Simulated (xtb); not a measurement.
**GeSi3H9F (SMILES [F][Ge]([SiH3])([SiH3])[SiH3]): GFN2-xTB**


Program for the calculation: xtb 6.7.1 later snapshot.

1 further run of the same task is left out (it didn't finish).

## 1. The molecule

The species is GeSi3H9F (14 atoms), meant as a singlet with charge 0. As SMILES, `[F][Ge]([SiH3])([SiH3])[SiH3]`. The shape comes from a force field and isn't a relaxed structure. The run starts from this shape.

Bond lengths: F1–Ge2 1.726 Å, Ge2–Si3 2.289 Å, Ge2–Si4 2.322 Å, Ge2–Si5 2.326 Å, Si3–H6 1.467 Å, Si3–H7 1.523 Å, Si3–H8 1.467 Å, Si4–H9 1.539 Å, Si4–H10 1.398 Å, Si4–H11 1.485 Å, Si5–H12 1.476 Å, Si5–H13 1.438 Å, Si5–H14 1.447 Å. Some angles: F1–Ge2–Si3 108.8°, F1–Ge2–Si4 113.6°, F1–Ge2–Si5 108.3°, Si3–Ge2–Si4 108.2°, Si3–Ge2–Si5 110.0°, Si4–Ge2–Si5 107.9°, Ge2–Si3–H6 111.0°, Ge2–Si3–H7 109.7°, Ge2–Si3–H8 110.8°, Ge2–Si4–H9 106.8°.

## 2. A structure relaxation at GFN2-xTB

geom.xyz reads:

```xyz
14

F     -2.16400    -0.97720     0.25970
Ge    -0.60630    -0.25900     0.06350
Si     0.28650     0.13930     2.13320
Si    -0.64800     1.74510    -1.10800
Si     0.74050    -1.74720    -1.11160
H     -0.52740     1.10430     2.88140
H      1.69290     0.70560     1.98460
H      0.44330    -1.11140     2.88280
H     -1.56360     2.70040    -0.32310
H      0.63310     2.29210    -1.22820
H     -1.31010     1.48570    -2.41210
H      0.84280    -2.99630    -0.33130
H      2.03400    -1.13680    -1.25700
H      0.13340    -1.97380    -2.40520
```

Launch:

```console
$ xtb geom.xyz -c 0 --opt > run.log
```

Log:

```text
* xtb version 6.7.1
[...]
          :  # basis functions                  53          :
[...]
          :  # electrons                        32          :
[...]
          :  Hamiltonian                  GFN2-xTB          :
[...]
          :  net charge                          0          :
          :  unpaired electrons                  0          :
[...]
   *** convergence criteria satisfied after 13 iterations ***
[...]
   *** GEOMETRY OPTIMIZATION CONVERGED AFTER 13 ITERATIONS ***
[...]
   *** convergence criteria satisfied after 3 iterations ***
[...]
         ::                     SUMMARY                     ::
         :::::::::::::::::::::::::::::::::::::::::::::::::::::
         :: total energy             -16.504313347594 Eh    ::
         :: gradient norm              0.000755141696 Eh/a0 ::
         :: HOMO-LUMO gap              3.734770797310 eV    ::
         ::.................................................::
         :: SCC energy               -16.598082278995 Eh    ::
         :: -> isotropic ES            0.048337293136 Eh    ::
         :: -> anisotropic ES          0.004520285455 Eh    ::
         :: -> anisotropic XC          0.006795138649 Eh    ::
         :: -> dispersion             -0.011034242919 Eh    ::
         :: repulsion energy           0.093768931401 Eh    ::
         :: add. restraining           0.000000000000 Eh    ::
         :: total charge              -0.000000000000 e     ::
         :::::::::::::::::::::::::::::::::::::::::::::::::::::
[...]
        16        2.0000           -0.3631155              -9.8809 (HOMO)
        17                         -0.2258652              -6.1461 (LUMO)
[...]
molecular dipole:
                 x           y           z       tot (Debye)
 q only:        1.024       0.429      -0.116
   full:        0.953       0.402      -0.105       2.643
molecular quadrupole (traceless):
[...]
          | TOTAL ENERGY              -16.504313347594 Eh   |
          | GRADIENT NORM               0.000755141696 Eh/α |
          | HOMO-LUMO GAP               3.734770797310 eV   |
           -------------------------------------------------
[...]
```

Standard error:

```text
normal termination of xtb
```

Wall time 0.24 s (1 thread of Arm Neoverse N1, shared host).

Step by step:

```tsv
step	energy from the first frame kept (eV)
0	0.0000
1	-0.3470
2	-0.4459
3	-0.4806
4	-0.5003
5	-0.5130
6	-0.5221
7	-0.5265
8	-0.5286
9	-0.5299
10	-0.5308
11	-0.5313
12	-0.5314
```

After the run. Bond lengths: F1–Ge2 1.842 Å, Ge2–Si3 2.390 Å, Ge2–Si4 2.389 Å, Ge2–Si5 2.390 Å, Si3–H6 1.464 Å, Si3–H7 1.467 Å, Si3–H8 1.464 Å, Si4–H9 1.464 Å, Si4–H10 1.468 Å, Si4–H11 1.465 Å, Si5–H12 1.465 Å, Si5–H13 1.468 Å, Si5–H14 1.464 Å. Some angles: F1–Ge2–Si3 99.1°, F1–Ge2–Si4 99.1°, F1–Ge2–Si5 99.1°, Si3–Ge2–Si4 117.5°, Si3–Ge2–Si5 117.6°, Si4–Ge2–Si5 117.5°, Ge2–Si3–H6 112.3°, Ge2–Si3–H7 108.0°, Ge2–Si3–H8 112.3°, Ge2–Si4–H9 112.3°.

## 3. GeSi3H8F: a structure relaxation at GFN2-xTB

input.xyz reads:

```xyz
13
start
F     -2.164000    -0.977200     0.259700
Ge    -0.606300    -0.259000     0.063500
Si     0.286500     0.139300     2.133200
Si    -0.648000     1.745100    -1.108000
Si     0.740500    -1.747200    -1.111600
H     -0.527400     1.104300     2.881400
H      1.692900     0.705600     1.984600
H      0.443300    -1.111400     2.882800
H     -1.563600     2.700400    -0.323100
H      0.633100     2.292100    -1.228200
H     -1.310100     1.485700    -2.412100
H      0.842800    -2.996300    -0.331300
H      2.034000    -1.136800    -1.257000
```

Launch:

```console
$ xtb -o --uhf 1 --gfn2 -P 1 -- input.xyz | tee out.txt
```

Log:

```text
* xtb version 6.7.1
[...]
          :  # basis functions                  52          :
[...]
          :  # electrons                        31          :
[...]
          :  Hamiltonian                  GFN2-xTB          :
[...]
          :  net charge                          0          :
          :  unpaired electrons                  1          :
[...]
   *** convergence criteria satisfied after 14 iterations ***
[...]
   *** GEOMETRY OPTIMIZATION CONVERGED AFTER 22 ITERATIONS ***
[...]
   *** convergence criteria satisfied after 3 iterations ***
[...]
         ::                     SUMMARY                     ::
         :::::::::::::::::::::::::::::::::::::::::::::::::::::
         :: total energy             -15.944139326837 Eh    ::
         :: gradient norm              0.000446217763 Eh/a0 ::
         :: HOMO-LUMO gap              2.144778872284 eV    ::
         ::.................................................::
         :: SCC energy               -16.027614046607 Eh    ::
         :: -> isotropic ES            0.044801726141 Eh    ::
         :: -> anisotropic ES          0.003294492209 Eh    ::
         :: -> anisotropic XC          0.005452319799 Eh    ::
         :: -> dispersion             -0.010948827237 Eh    ::
         :: repulsion energy           0.083474719770 Eh    ::
         :: add. restraining           0.000000000000 Eh    ::
         :: total charge              -0.000000000000 e     ::
         :::::::::::::::::::::::::::::::::::::::::::::::::::::
[...]
        16        1.0000           -0.2991528              -8.1404 (HOMO)
        17                         -0.2203336              -5.9956 (LUMO)
[...]
molecular dipole:
                 x           y           z       tot (Debye)
 q only:        0.993       0.107      -0.308
   full:        0.980       0.446       0.012       2.737
molecular quadrupole (traceless):
[...]
          | TOTAL ENERGY              -15.944139326837 Eh   |
          | GRADIENT NORM               0.000446217763 Eh/α |
          | HOMO-LUMO GAP               2.144778872284 eV   |
           -------------------------------------------------
[...]
```

Standard error:

```text
normal termination of xtb
```

Run time: 0.35 s. Hardware: 1 thread of Arm Neoverse N1, shared host.

Step by step:

```tsv
step	energy from the first frame kept (eV)
0	0.0000
1	-0.3519
2	-0.4544
3	-0.4929
4	-0.5188
5	-0.5338
6	-0.5446
7	-0.5516
8	-0.5551
9	-0.5568
10	-0.5580
11	-0.5585
12	-0.5587
13	-0.5589
14	-0.5591
15	-0.5594
16	-0.5599
17	-0.5604
18	-0.5609
19	-0.5610
20	-0.5616
21	-0.5616
```

After the run. Bond lengths: F1–Ge2 1.850 Å, Ge2–Si3 2.405 Å, Ge2–Si4 2.390 Å, Ge2–Si5 2.378 Å, Si3–H6 1.463 Å, Si3–H7 1.467 Å, Si3–H8 1.464 Å, Si4–H9 1.464 Å, Si4–H10 1.467 Å, Si4–H11 1.463 Å, Si5–H12 1.475 Å, Si5–H13 1.476 Å. Some angles: F1–Ge2–Si3 96.3°, F1–Ge2–Si4 98.2°, F1–Ge2–Si5 98.6°, Si3–Ge2–Si4 117.8°, Si3–Ge2–Si5 119.7°, Si4–Ge2–Si5 117.2°, Ge2–Si3–H6 112.1°, Ge2–Si3–H7 107.8°, Ge2–Si3–H8 111.4°, Ge2–Si4–H9 112.0°.

## 4. The H atom: the energy at GFN2-xTB

xtb.inp reads:

```
$chrg 0
$spin 1
$end
```

geom.xyz reads:

```xyz
1
H
H      0.13340    -1.97380    -2.40520
```

Run the same way, it converges to -0.39348 Eh (log not shown).

## 5. Results

Level: GFN2-xTB.

| quantity | value |
| --- | --- |
| run 1, GFN2-xTB: total energy at the end | -16.50431 Eh |
| run 1, GFN2-xTB: dipole moment | 2.64 D |
| run 1, GFN2-xTB: HOMO energy | -9.88 eV |
| run 1, GFN2-xTB: LUMO energy | -6.15 eV |
| run 1, GFN2-xTB: HOMO–LUMO gap | 3.73 eV |
| run 1, GFN2-xTB: dispersion energy | -28.97 kJ/mol |
| run 1, GFN2-xTB: mean polarisability (D4 model) | 119.2 bohr³ |
| GeSi3H8F: total energy at the end | -15.94414 Eh |
| GeSi3H8F: dipole moment | 2.74 D |
| GeSi3H8F: HOMO energy (partly filled) | -8.14 eV |
| GeSi3H8F: LUMO energy | -6.00 eV |
| GeSi3H8F: dispersion energy | -28.75 kJ/mol |
| GeSi3H8F: mean polarisability (D4 model) | 126.3 bohr³ |
| H atom: total energy | -0.39348 Eh |
| H atom: dipole moment | 0.00 D |
| H atom: HOMO energy (partly filled) | -10.71 eV |
| H atom: mean polarisability (D4 model) | 5.0 bohr³ |
| dissociation energy into FGeH8Si3 and H (relaxed fragments, no zero-point term) | 4.536 eV |

**Reading.** The method runs without spin polarisation, so open shells lack the exchange term that lowers high spin: such energies come out too high. The dissociation energy into FGeH8Si3 and H (relaxed fragments, no zero-point term) is 4.54 eV (105 kcal/mol). The optimisation (run 1, GFN2-xTB) took 13 steps and changed the energy by -0.531 eV. The optimisation (GeSi3H8F) took 22 steps and changed the energy by -0.562 eV.
